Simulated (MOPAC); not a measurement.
# C3H10Sn (SMILES [CH3][SnH]([CH3])[CH3]) at PM3

We compute a structure relaxation of C3H10Sn. 

Program for the calculation: MOPAC 23.2.5.

12 further runs of the same task are left out: 12 set aside as unsound or not needed.

## 1. The molecule

The species is C3H10Sn (14 atoms), meant as a singlet with charge 0. SMILES: `[CH3][SnH]([CH3])[CH3]`. All atoms were displaced at random from a relaxed shape. The run starts from this shape.

Bond lengths: C1–Sn2 2.162 Å, Sn2–C3 2.142 Å, Sn2–C4 2.153 Å, C1–H5 1.090 Å, C1–H6 1.088 Å, C1–H7 1.078 Å, Sn2–H8 1.711 Å, C3–H9 1.094 Å, C3–H10 1.074 Å, C3–H11 1.109 Å, C4–H12 1.074 Å, C4–H13 1.094 Å, C4–H14 1.093 Å. Some angles: C1–Sn2–C3 109.3°, C1–Sn2–C4 109.1°, C3–Sn2–C4 109.5°, C1–Sn2–H8 109.6°, C3–Sn2–H8 109.7°, C4–Sn2–H8 109.6°, Sn2–C1–H5 109.7°, Sn2–C1–H6 109.8°, Sn2–C1–H7 109.2°, Sn2–C3–H9 111.2°.

## 2. A structure relaxation at PM3

calc.mop

```
PM3 CYCLES=300 BONDS GNORM=0.02 MULLIK DISP AUX(PRECISION=9) THREADS=1
C3H10Sn charge 0
[CH3][SnH]([CH3])[CH3]
C     -1.385644     1.373120    -0.575063
Sn    -0.299186    -0.174084     0.474217
C      1.608831     0.588469     1.080997
C     -0.014733    -1.851641    -0.844388
H     -2.353560     0.988954    -0.897710
H     -1.531648     2.228957     0.079844
H     -0.815779     1.686573    -1.435341
H     -1.187968    -0.669061     1.850488
H      2.182187    -0.167990     1.625083
H      1.476755     1.431623     1.733393
H      2.188048     0.935195     0.201239
H      0.559590    -1.553364    -1.701295
H     -0.980319    -2.246776    -1.174772
H      0.544009    -2.644737    -0.340164
```

The run is started by

```
$ mopac calc.mop
```

calc.out:

```text
MOPAC v23.2.5
PM3 CALCULATION RESULTS
[...]
 *  GNORM      - EXIT WHEN GRADIENT NORM DROPS BELOW 0.020
[...]
           Empirical Formula: C3 H10 Sn  =    14 atoms
      MOLECULAR POINT GROUP   :   C3v
[...]
 CYCLE:     1 TIME:   0.008 TIME LEFT:  2.00D  GRAD.:    38.218 HEAT: 0.7615258
[...]
 CYCLE:    54 TIME:   0.000 TIME LEFT:  2.00D  GRAD.:     0.024 HEAT: 0.9528687E-01
[...]
     SCF FIELD WAS ACHIEVED
[...]
                              SUM =          0.09529 KCAL/MOL = FINAL HEAT OF FORMATION
          TOTAL ENERGY            =       -591.26254 EV
          ELECTRONIC ENERGY       =      -2112.57589 EV
          CORE-CORE REPULSION     =       1521.31335 EV
          COSMO AREA              =        139.66 SQUARE ANGSTROMS
          COSMO VOLUME            =        133.63 CUBIC ANGSTROMS
          GRADIENT NORM           =          0.02363          =       0.00631 PER ATOM
          IONIZATION POTENTIAL    =         10.859188 EV
          HOMO LUMO ENERGIES (EV) =        -10.859  0.056
          NO. OF FILLED LEVELS    =         13
          MOLECULAR WEIGHT        =        164.8020         POINT GROUP:  C3v
[...]
              NET ATOMIC CHARGES AND DIPOLE CONTRIBUTIONS
  ATOM NO.   TYPE          CHARGE      No. of ELECS.   s-Pop       p-Pop
    1          C          -0.226212        4.2262     1.17179     3.05442
    2         Sn           0.261734        3.7383     1.16630     2.57197
    3          C          -0.226133        4.2261     1.17178     3.05435
    4          C          -0.226245        4.2262     1.17179     3.05445
    5          H           0.055242        0.9448     0.94476
    6          H           0.055273        0.9447     0.94473
    7          H           0.054910        0.9451     0.94509
    8          H          -0.079456        1.0795     1.07946
    9          H           0.055272        0.9447     0.94473
   10          H           0.055278        0.9447     0.94472
   11          H           0.054912        0.9451     0.94509
   12          H           0.054913        0.9451     0.94509
[...]
 DIPOLE           X         Y         Z       TOTAL
 POINT-CHG.     0.157     0.088    -0.241     0.301
 HYBRID         0.074     0.041    -0.117     0.145
 SUM            0.232     0.129    -0.358     0.446
[...]
 * JOB ENDED NORMALLY *
[...]
```

It took 0.16 s on 1 thread of Arm Neoverse V1, shared host.

The path in brief:

```
step  energy from the first frame kept (eV)  largest force (eV/Å)
   0                                 0.0000                0.8406
   3                                -0.0257                0.3577
   6                                -0.0286                0.0528
   9                                -0.0286                0.0655
  12                                -0.0288                0.0133
  15                                -0.0288                0.0063
  18                                -0.0289                0.0037
  21                                -0.0289                0.0043
  24                                -0.0289                0.0030
  27                                -0.0289                0.0040
  30                                -0.0289                0.0013
  33                                -0.0289                0.0009
  36                                -0.0289                0.0013
  39                                -0.0289                0.0036
  42                                -0.0289                0.0006
  45                                -0.0289                0.0007
  48                                -0.0289                0.0020
  51                                -0.0289                0.0006
  53                                -0.0289                0.0004
```

After the run. Bond lengths: C1–Sn2 2.164 Å, Sn2–C3 2.164 Å, Sn2–C4 2.164 Å, C1–H5 1.089 Å, C1–H6 1.089 Å, C1–H7 1.089 Å, Sn2–H8 1.697 Å, C3–H9 1.089 Å, C3–H10 1.089 Å, C3–H11 1.089 Å, C4–H12 1.089 Å, C4–H13 1.089 Å, C4–H14 1.089 Å. Some angles: C1–Sn2–C3 109.2°, C1–Sn2–C4 109.2°, C3–Sn2–C4 109.2°, C1–Sn2–H8 109.7°, C3–Sn2–H8 109.7°, C4–Sn2–H8 109.7°, Sn2–C1–H5 109.8°, Sn2–C1–H6 109.8°, Sn2–C1–H7 109.6°, Sn2–C3–H9 109.8°.

## 3. Outcome

At PM3:

| quantity | value |
| --- | --- |
| total energy at the end | -21.72850 Eh |
| dipole moment | 0.45 D |
| HOMO energy | -10.86 eV |
| LUMO energy | 0.06 eV |
| HOMO–LUMO gap | 10.91 eV |
| heat of formation | 0.1 kcal/mol |

At the final geometry: Bond lengths: C1–Sn2 2.164 Å, Sn2–C3 2.164 Å, Sn2–C4 2.164 Å, C1–H5 1.089 Å, C1–H6 1.089 Å, C1–H7 1.089 Å, Sn2–H8 1.697 Å, C3–H9 1.089 Å, C3–H10 1.089 Å, C3–H11 1.089 Å, C4–H12 1.089 Å, C4–H13 1.089 Å, C4–H14 1.089 Å. Some angles: C1–Sn2–C3 109.2°, C1–Sn2–C4 109.2°, C3–Sn2–C4 109.2°, C1–Sn2–H8 109.7°, C3–Sn2–H8 109.7°, C4–Sn2–H8 109.7°, Sn2–C1–H5 109.8°, Sn2–C1–H6 109.8°, Sn2–C1–H7 109.6°, Sn2–C3–H9 109.8°. The optimisation took 53 steps and changed the energy by -0.029 eV.
